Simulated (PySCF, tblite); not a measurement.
# C₆H₁₀BClO: geometry, infrared bands and NMR shifts

Wanted: the infrared bands and NMR shifts of C₆H₁₀BClO (`C=CCB/C(=C\Cl)OC`), by calculation.

Programs: tblite 0.8.0 and PySCF 2.14.0, with density-fitted response routines of our own. Each step states its level of theory. These are calculated values for one molecule in the gas phase, unless marked as measured. Atoms are numbered from 0 throughout.

## Step 1: Starting geometry

19 atoms, charge 0, multiplicity 1; geometry from: force field or distance geometry start.

Bonds of the start (Å): C0–C1 1.36, C1–C2 1.48, C2–B3 1.58, B3–C4 1.59, C4–C5 1.32, C5–Cl6 1.74, C4–O7 1.39, O7–C8 1.40, C0–H9 1.08, C0–H10 1.07, C1–H11 1.10, C2–H12 1.10, C2–H13 1.10, B3–H14 1.19, C5–H15 1.09, C8–H16 1.13, C8–H17 1.12, C8–H18 1.11.

## Step 2: Geometry optimisation with GFN2-xTB

The job: settings as JSON, then the geometry in Å.

```
{"job": {"kind": "relax", "xc": "GFN2-xTB", "basis": "xTB"}, "charge": 0, "multiplicity": 1}
C      3.573800    -0.760400    -0.414500
C      2.364300    -0.520600     0.155900
C      1.554500     0.556500    -0.457800
B      0.150900     0.056800    -0.998400
C     -1.106300    -0.068700    -0.032600
C     -1.444000    -1.215500     0.528500
Cl    -0.434500    -2.594100     0.190100
O     -1.811700     1.116500     0.147600
C     -3.212100     1.150600     0.222100
H      3.824200    -0.147500    -1.271100
H      4.230800    -1.519200    -0.040700
H      2.030400    -1.093600     1.028700
H      2.089100     1.000300    -1.307900
H      1.451300     1.355600     0.290400
H     -0.150600     0.388300    -2.102600
H     -2.302900    -1.278300     1.190000
H     -3.508400     2.234300     0.373400
H     -3.565600     0.629600     1.152300
H     -3.743100     0.718500    -0.645800
```

Command:

```sh
> OMP_NUM_THREADS=1 python probes_run.py task.json out
```

The driver reads the jobs from task.json and runs them one after another.

The program printed:

```text
step      E/eV     max force
  0    -753.51617    2.720
  1    -753.67229    2.357
  2    -753.78662    1.090
  3    -753.88227    0.658
  4    -753.93072    0.573
  5    -753.94709    0.377
  6    -753.96003    0.299
  7    -753.97270    0.360
  8    -753.98221    0.219
  9    -753.98985    0.211
 10    -753.99873    0.275
 11    -754.00863    0.287
 12    -754.01946    0.295
 13    -754.02863    0.232
 14    -754.03539    0.170
 15    -754.04106    0.176
 16    -754.04606    0.164
 17    -754.05010    0.136
 18    -754.05352    0.145
 19    -754.05696    0.177
 20    -754.06099    0.173
 21    -754.06564    0.215
 22    -754.07030    0.172
 23    -754.07489    0.162
 24    -754.08065    0.198
 25    -754.08882    0.294
 26    -754.09952    0.385
 27    -754.11134    0.345
 28    -754.12247    0.245
 29    -754.13084    0.230
 30    -754.13670    0.208
 31    -754.14160    0.203
 32    -754.14408    0.191
 33    -754.14770    0.143
 34    -754.15009    0.127
 35    -754.15441    0.131
 36    -754.15765    0.148
 37    -754.16308    0.140
 38    -754.16724    0.126
 39    -754.17080    0.118
 40    -754.17424    0.146
 41    -754.17749    0.125
 42    -754.18087    0.212
 43    -754.18416    0.150
 44    -754.18878    0.117
 45    -754.19076    0.112
 46    -754.19359    0.104
 47    -754.19541    0.120
 48    -754.19745    0.085
 49    -754.19923    0.090
 50    -754.20070    0.079
 51    -754.20177    0.082
 52    -754.20262    0.068
 53    -754.20329    0.051
 54    -754.20375    0.040
 55    -754.20402    0.033
 56    -754.20427    0.032
 57    -754.20462    0.042
 58    -754.20513    0.053
 59    -754.20570    0.061
 60    -754.20619    0.056
 61    -754.20659    0.050
 62    -754.20701    0.055
 63    -754.20756    0.062
 64    -754.20814    0.062
 65    -754.20863    0.049
 66    -754.20898    0.035
 67    -754.20924    0.038
 68    -754.20946    0.037
 69    -754.20963    0.031
 70    -754.20977    0.032
 71    -754.20992    0.030
 72    -754.21010    0.038
 73    -754.21032    0.037
 74    -754.21057    0.032
 75    -754.21088    0.047
 76    -754.21122    0.047
 77    -754.21153    0.037
 78    -754.21178    0.034
 79    -754.21201    0.041
 80    -754.21228    0.049
 81    -754.21264    0.047
 82    -754.21306    0.067
 83    -754.21352    0.069
 84    -754.21398    0.053
 85    -754.21448    0.046
 86    -754.21509    0.059
 87    -754.21579    0.080
 88    -754.21653    0.081
 89    -754.21729    0.063
 90    -754.21803    0.060
 91    -754.21876    0.065
 92    -754.21937    0.071
 93    -754.21994    0.055
 94    -754.22036    0.053
 95    -754.22081    0.061
 96    -754.22131    0.070
 97    -754.22179    0.054
 98    -754.22230    0.054
 99    -754.22277    0.060
100    -754.22339    0.063
101    -754.22399    0.058
102    -754.22465    0.061
103    -754.22519    0.068
104    -754.22586    0.075
105    -754.22690    0.070
106    -754.22806    0.083
107    -754.22920    0.083
108    -754.23017    0.085
109    -754.23148    0.135
110    -754.23312    0.134
111    -754.23551    0.117
112    -754.23713    0.140
113    -754.23948    0.116
114    -754.24109    0.177
115    -754.24218    0.102
116    -754.24317    0.063
117    -754.24420    0.079
118    -754.24529    0.054
119    -754.24642    0.086
120    -754.24722    0.077
121    -754.24792    0.111
122    -754.24887    0.086
123    -754.25073    0.080
124    -754.25294    0.106
125    -754.25503    0.095
126    -754.25618    0.066
127    -754.25675    0.089
128    -754.25688    0.123
129    -754.25765    0.047
130    -754.25794    0.039
131    -754.25827    0.036
132    -754.25865    0.046
133    -754.25897    0.051
134    -754.25946    0.061
135    -754.26002    0.056
136    -754.26072    0.097
137    -754.26185    0.114
138    -754.26367    0.121
139    -754.26578    0.114
140    -754.26722    0.130
141    -754.26807    0.132
142    -754.26946    0.074
143    -754.27047    0.074
144    -754.27163    0.063
145    -754.27366    0.081
146    -754.27528    0.137
147    -754.27615    0.106
148    -754.27705    0.091
149    -754.27742    0.081
150    -754.27777    0.062
151    -754.27808    0.059
152    -754.27835    0.040
153    -754.27868    0.049
154    -754.27911    0.045
155    -754.27943    0.046
156    -754.27982    0.044
157    -754.28026    0.048
158    -754.28077    0.052
159    -754.28141    0.066
160    -754.28215    0.052
161    -754.28299    0.056
162    -754.28371    0.058
163    -754.28439    0.077
164    -754.28475    0.051
165    -754.28518    0.053
166    -754.28563    0.035
167    -754.28598    0.058
168    -754.28627    0.037
169    -754.28657    0.059
170    -754.28688    0.045
171    -754.28723    0.036
172    -754.28748    0.029
173    -754.28772    0.028
174    -754.28793    0.030
175    -754.28813    0.028
176    -754.28830    0.027
177    -754.28844    0.028
178    -754.28856    0.024
179    -754.28867    0.021
180    -754.28877    0.020
181    -754.28885    0.017
182    -754.28891    0.019
183    -754.28898    0.021
184    -754.28905    0.019
185    -754.28915    0.023
186    -754.28928    0.025
187    -754.28947    0.032
188    -754.28973    0.042
189    -754.29006    0.048
190    -754.29045    0.048
191    -754.29098    0.066
192    -754.29174    0.087
193    -754.29279    0.087
194    -754.29401    0.074
195    -754.29486    0.084
196    -754.29510    0.207
197    -754.29575    0.057
198    -754.29604    0.035
199    -754.29668    0.041
200    -754.29693    0.069
201    -754.29715    0.037
202    -754.29732    0.029
203    -754.29746    0.034
204    -754.29760    0.026
205    -754.29772    0.023
206    -754.29777    0.018
207    -754.29783    0.019
208    -754.29790    0.019
209    -754.29796    0.021
210    -754.29801    0.023
211    -754.29807    0.021
212    -754.29814    0.019
213    -754.29820    0.023
214    -754.29827    0.021
215    -754.29833    0.016
216    -754.29838    0.012
217    -754.29842    0.012
218    -754.29846    0.012
219    -754.29848    0.014
220    -754.29851    0.011
221    -754.29853    0.012
222    -754.29855    0.013
223    -754.29858    0.012
224    -754.29860    0.011
225    -754.29864    0.012
226    -754.29870    0.014
227    -754.29876    0.017
228    -754.29882    0.020
229    -754.29887    0.030
230    -754.29894    0.036
231    -754.29903    0.038
232    -754.29919    0.037
233    -754.29938    0.034
234    -754.29958    0.027
235    -754.29973    0.029
236    -754.29985    0.032
237    -754.29995    0.030
238    -754.30005    0.019
239    -754.30011    0.012
240    -754.30013    0.008
```

Relaxation path: (not every step is listed)

| step | energy from step 0 (eV) | largest force (eV/Å) |
| --- | --- | --- |
| 0 | 0.0000 | 2.7196 |
| 1 | -0.1561 | 2.3566 |
| 2 | -0.2704 | 1.0902 |
| 3 | -0.3661 | 0.6579 |
| 4 | -0.4145 | 0.5726 |
| 5 | -0.4309 | 0.3768 |
| 6 | -0.4439 | 0.2988 |
| 7 | -0.4565 | 0.3604 |
| 8 | -0.4660 | 0.2186 |
| 30 | -0.6205 | 0.2081 |
| 52 | -0.6865 | 0.0678 |
| 74 | -0.6944 | 0.0323 |
| 96 | -0.7051 | 0.0698 |
| 118 | -0.7291 | 0.0539 |
| 140 | -0.7510 | 0.1300 |
| 162 | -0.7675 | 0.0580 |
| 184 | -0.7729 | 0.0190 |
| 206 | -0.7816 | 0.0178 |
| 228 | -0.7826 | 0.0200 |
| 235 | -0.7836 | 0.0294 |
| 236 | -0.7837 | 0.0321 |
| 237 | -0.7838 | 0.0301 |
| 238 | -0.7839 | 0.0185 |
| 239 | -0.7839 | 0.0122 |
| 240 | -0.7840 | 0.0083 |

Close pairs (by a distance rule), those that changed most:

| bond | before (Å) | after (Å) | change (Å) |
| --- | --- | --- | --- |
| C8–H16 | 1.134 | 1.089 | -0.045 |
| C0–C1 | 1.359 | 1.321 | -0.037 |
| C5–Cl6 | 1.742 | 1.712 | -0.030 |
| C8–H17 | 1.123 | 1.095 | -0.028 |
| B3–C4 | 1.590 | 1.563 | -0.028 |
| C4–C5 | 1.321 | 1.348 | +0.027 |
| B3–H14 | 1.192 | 1.167 | -0.024 |
| C1–C2 | 1.481 | 1.504 | +0.024 |

The end geometry stands in the next job.

## Step 3: Harmonic vibrations with GFN2-xTB

The job: settings as JSON, then the geometry in Å.

```
{"job": {"kind": "ir", "xc": "GFN2-xTB", "basis": "xTB"}, "charge": 0, "multiplicity": 1}
C      3.218515    -0.282428     0.340766
C      2.031763     0.294544     0.271081
C      1.376332     0.744522    -1.006198
B      0.317362    -0.391172    -1.273257
C     -1.044667    -0.348584    -0.508365
C     -2.036799    -1.250168    -0.647642
Cl    -1.939738    -2.600409    -1.696155
O     -1.172876     0.714988     0.344382
C     -2.352154     0.872411     1.094125
H      3.815245    -0.462001    -0.538469
H      3.650583    -0.586033     1.279555
H      1.446560     0.455650     1.165841
H      2.129964     0.837291    -1.786992
H      0.920035     1.717780    -0.829326
H      0.563005    -1.291360    -1.974612
H     -2.980253    -1.215420    -0.124952
H     -2.205963     1.774594     1.686450
H     -2.520414     0.022568     1.763941
H     -3.226303     1.002476     0.447531
```

The program printed:

```text
mode    cm-1     km/mol
  1      24.7      0.22
  2      44.0      0.86
  3      55.8      1.83
  4     124.8      1.57
  5     148.2      2.89
  6     162.5      1.44
  7     187.4      4.72
  8     216.7      4.57
  9     293.6      1.91
 10     294.7      0.72
 11     409.1      2.12
 12     426.7      3.96
 13     466.0      7.16
 14     499.6      0.62
 15     598.7     30.60
 16     706.3     40.26
 17     710.9     18.78
 18     752.9     65.51
 19     865.3      8.08
 20     880.6     32.27
 21     892.8     62.02
 22     940.2     20.30
 23     972.5     16.34
 24    1024.3      8.20
 25    1037.8     40.84
 26    1049.6     48.17
 27    1116.1      2.09
 28    1131.6     86.95
 29    1160.8     64.61
 30    1166.0     15.30
 31    1179.5    272.70
 32    1212.2     15.42
 33    1278.1     53.43
 34    1283.6      6.02
 35    1398.4      1.01
 36    1409.5      6.11
 37    1467.6      1.04
 38    1470.7      6.23
 39    1485.5      5.97
 40    1565.7     81.40
 41    1696.1     14.84
 42    2674.1     81.69
 43    2926.7     37.05
 44    2941.6     25.61
 45    3000.9     17.58
 46    3008.3     33.23
 47    3024.0     13.11
 48    3067.0     29.32
 49    3074.3      9.57
 50    3097.4     21.27
 51    3121.5     57.24
```

Which atoms move in the most intense modes:

```
cm⁻¹  km/mol                                atoms
 753    65.5                    H15 69 %, C5 19 %
 893    62.0                     C5 40 %, O7 14 %
1132    87.0           H14 21 %, B3 19 %, O7 17 %
1161    64.6           H13 41 %, C2 16 %, C1 16 %
1180   272.7  H15 38 %, C4 19 %, B3 15 %, O7 14 %
1566    81.4                     C4 55 %, C5 41 %
2674    81.7                             H14 92 %
3122    57.2                    H10 49 %, H9 39 %
```

## Step 4: NMR shieldings: PBE0/pcSseg-1

Same as in step 3 but for these lines:

```diff
@@ -1,2 +1,2 @@
-{"job": {"kind": "ir", "xc": "GFN2-xTB", "basis": "xTB"}, "charge": 0, "multiplicity": 1}
+{"job": {"kind": "nmr", "xc": "PBE0", "basis": "pcSseg-1"}, "charge": 0, "multiplicity": 1}
 C      3.218515    -0.282428     0.340766
```

With the program's defaults for keys left out, this is: GIAO PBE0/pcSseg-1 NMR shielding, non-relativistic, gas phase.

The program printed:

```text
coarse grid: 16512 points
cycle   1  E = -794.1092225685  dE =  1.119e+00  |g| = 5.796e-01  |ddm| = 3.880e+00
cycle   2  E = -793.9985619305  dE =  1.107e-01  |g| = 9.339e-01  |ddm| = 1.294e+00
cycle   3  E = -794.1783448194  dE = -1.798e-01  |g| = 1.758e-01  |ddm| = 9.351e-01
cycle   4  E = -794.1850078604  dE = -6.663e-03  |g| = 5.039e-02  |ddm| = 1.774e-01
cycle   5  E = -794.1855487900  dE = -5.409e-04  |g| = 1.956e-02  |ddm| = 5.427e-02
cycle   6  E = -794.1856395572  dE = -9.077e-05  |g| = 6.142e-03  |ddm| = 2.103e-02
cycle   7  E = -794.1856486506  dE = -9.093e-06  |g| = 1.292e-03  |ddm| = 5.966e-03
final grid: 155136 points
cycle   8  E = -794.2482031464  dE = -4.814e-05  |g| = 1.339e-02  |ddm| = 3.702e-02
cycle   9  E = -794.2481636903  dE =  3.946e-05  |g| = 1.974e-02  |ddm| = 2.216e-02
cycle  10  E = -794.2482381839  dE = -7.449e-05  |g| = 3.003e-03  |ddm| = 1.461e-02
cycle  11  E = -794.2482402893  dE = -2.105e-06  |g| = 5.689e-04  |ddm| = 3.093e-03
cycle  12  E = -794.2482403573  dE = -6.793e-08  |g| = 2.320e-04  |ddm| = 6.474e-04
cycle  13  E = -794.2482403702  dE = -1.294e-08  |g| = 5.378e-05  |ddm| = 2.085e-04
cycle  14  E = -794.2482403709  dE = -6.614e-10  |g| = 1.785e-05  |ddm| = 6.375e-05
converged SCF energy = -794.2482403709

GIAO shielding tensors (ppm)
atom      isotropic    diamagn.    paramagn.     s11        s22        s33       span
  0 C       59.055     252.840    -193.785    -57.454     78.356    156.264    213.718
  1 C       52.174     257.711    -205.537    -64.439     62.016    158.943    223.382
  2 C      151.436     251.339     -99.903    117.300    148.980    188.027     70.726
  3 B       39.334     189.822    -150.487    -17.194     13.977    121.220    138.414
  4 C       13.652     254.014    -240.363    -89.359     23.039    107.274    196.633
  5 C       57.350     253.533    -196.183    -22.469     65.662    128.856    151.325
  6 Cl     778.042    1146.215    -368.172    578.442    806.437    949.248    370.807
  7 O      219.659     402.447    -182.788    104.111    241.593    313.273    209.162
  8 C      130.982     244.280    -113.298    101.589    114.556    176.800     75.211
  9 H       26.185      30.300      -4.115     22.536     25.664     30.356      7.820
 10 H       26.279      29.821      -3.542     22.873     25.364     30.599      7.726
 11 H       26.004      34.686      -8.682     22.893     24.871     30.247      7.354
 12 H       29.084      31.156      -2.072     26.645     27.278     33.331      6.686
 13 H       28.817      32.234      -3.418     24.860     29.050     32.540      7.680
 14 H       24.780      30.848      -6.068     19.686     24.253     30.400     10.713
 15 H       25.639      30.779      -5.140     20.468     25.409     31.040     10.571
 16 H       27.455      28.962      -1.507     23.165     26.203     32.996      9.831
 17 H       28.264      30.043      -1.778     25.276     25.826     33.690      8.414
 18 H       28.267      28.639      -0.372     25.062     25.892     33.847      8.785
```

Run time: 50 s. Hardware: 1 thread of Arm Neoverse V2, shared host; peak memory 0.98 GiB.

The references, computed at this level on geometries of the same kind, shield at (ppm): 1H TMS 31.72, 13C TMS 186.9, 17O H2O 336.1, 11B BF3·OEt2 100.1, 35Cl HCl 950. Their shielding less the atom's gives the shift. The references are single molecules in the gas phase, so shifts against H2O, NH3, PH3, H3PO4 or CFCl3 are not on the usual liquid scales and can be off by tens of ppm. Atoms listed in one row are averaged.

| atoms | environment | σ (ppm) | δ (ppm) | δ scaled to CDCl3 |
| --- | --- | --- | --- | --- |
| C4 | alkene carbon bearing oxygen | 13.7 | 173.3 | 167.2 |
| C1 | alkene CH | 52.2 | 134.8 | 129.6 |
| C5 | β carbon of an enol-ether or enamine type C=C | 57.4 | 129.6 | 124.6 |
| C0 | terminal =CH2 carbon | 59.1 | 127.9 | 122.9 |
| C8 | methyl carbon bonded to O | 131.0 | 55.9 | 52.7 |
| C2 | allylic sp3 CH2 bonded to B | 151.4 | 35.5 | 32.7 |
| H14 | hydrogen on a boron bonded to 2 C | 24.78 | 6.94 | – |
| H15 | hydrogen on a β carbon of an enol-ether or enamine type C=C | 25.64 | 6.08 | 5.84 |
| H11 | hydrogen on an alkene CH | 26.00 | 5.71 | 5.49 |
| H9 | hydrogen on a terminal =CH2 carbon | 26.19 | 5.53 | 5.32 |
| H10 | hydrogen on a terminal =CH2 carbon | 26.28 | 5.44 | 5.23 |
| H16, H17, H18 | hydrogen on a methyl carbon bonded to O | 28.00 | 3.72 | 3.61 |
| H12, H13 | hydrogen on an allylic sp3 CH2 bonded to B | 28.95 | 2.77 | 2.71 |
| B3 | boron bonded to 2 C, H | 39.3 | 60.7 | – |
| Cl6 | chlorine bonded to C | 778 | 172 | – |
| O7 | ether oxygen | 219.7 | 116.4 | – |

The scaled column applies a straight-line fit of computed shieldings to shifts measured in CDCl3, with any fitted terms for Cl, Br or S neighbours (root-mean-square error 0.16 ppm for H, 1.9 ppm for C).

Charges from the same density, by scheme (e):

```
atoms  Mulliken    IAO  Hirshfeld  ESP fit
   C0     -0.14  -0.32      -0.11    -0.50
   C1     -0.31  -0.11      -0.03    -0.03
   C2     -0.34  -0.41      -0.15    -0.27
   B3      0.42   0.16       0.14     0.18
   C4      0.04   0.06      -0.01     0.28
   C5     -0.17  -0.22      -0.05    -0.41
  Cl6     -0.08   0.00      -0.01    -0.04
   O7     -0.50  -0.33      -0.09    -0.22
   C8     -0.04  -0.21      -0.03    -0.28
```

Mayer bond orders: C0–C1 1.95, C1–C2 1.02, C2–B3 0.97, B3–C4 0.98, C4–C5 1.68, C5–Cl6 1.05, C4–O7 0.96, O7–C8 0.91.

## Step 5: Outcome

```
                                                              quantity                                         value
                             strongest single infrared mode (GFN2-xTB)                         1180 cm⁻¹, 273 km/mol
                                          zero-point energy (GFN2-xTB)                                 91.1 kcal/mol
                                13C shifts against TMS (PBE0/pcSseg-1)    173.3, 134.8, 129.6, 127.9, 55.9, 35.5 ppm
1H shifts against TMS (PBE0/pcSseg-1, means over atoms taken as alike)  6.94, 6.08, 5.71, 5.53, 5.44, 3.72, 2.77 ppm
                           11B shifts against BF3·OEt2 (PBE0/pcSseg-1)                                      60.7 ppm
                               35Cl shifts against HCl (PBE0/pcSseg-1)                                       172 ppm
                                17O shifts against H2O (PBE0/pcSseg-1)                                     116.4 ppm
```

**Reading.** The optimisation took 240 steps and gained 0.784 eV; among the close pairs (by a distance rule), C8–H16 changed most, from 1.134 to 1.089 Å. No mode is imaginary among the 51: a minimum at this level. The strongest single mode, at 1180 cm⁻¹, is spread over several atoms, H15, C4, B3, O7 among them. GFN2-xTB is a fitted tight-binding method: band positions and strengths are rough. Its intensities can rank the bands wrongly. At PBE0/pcSseg-1: Shielding is most anisotropic at Cl6 (span 371 ppm, paramagnetic term -368 ppm).
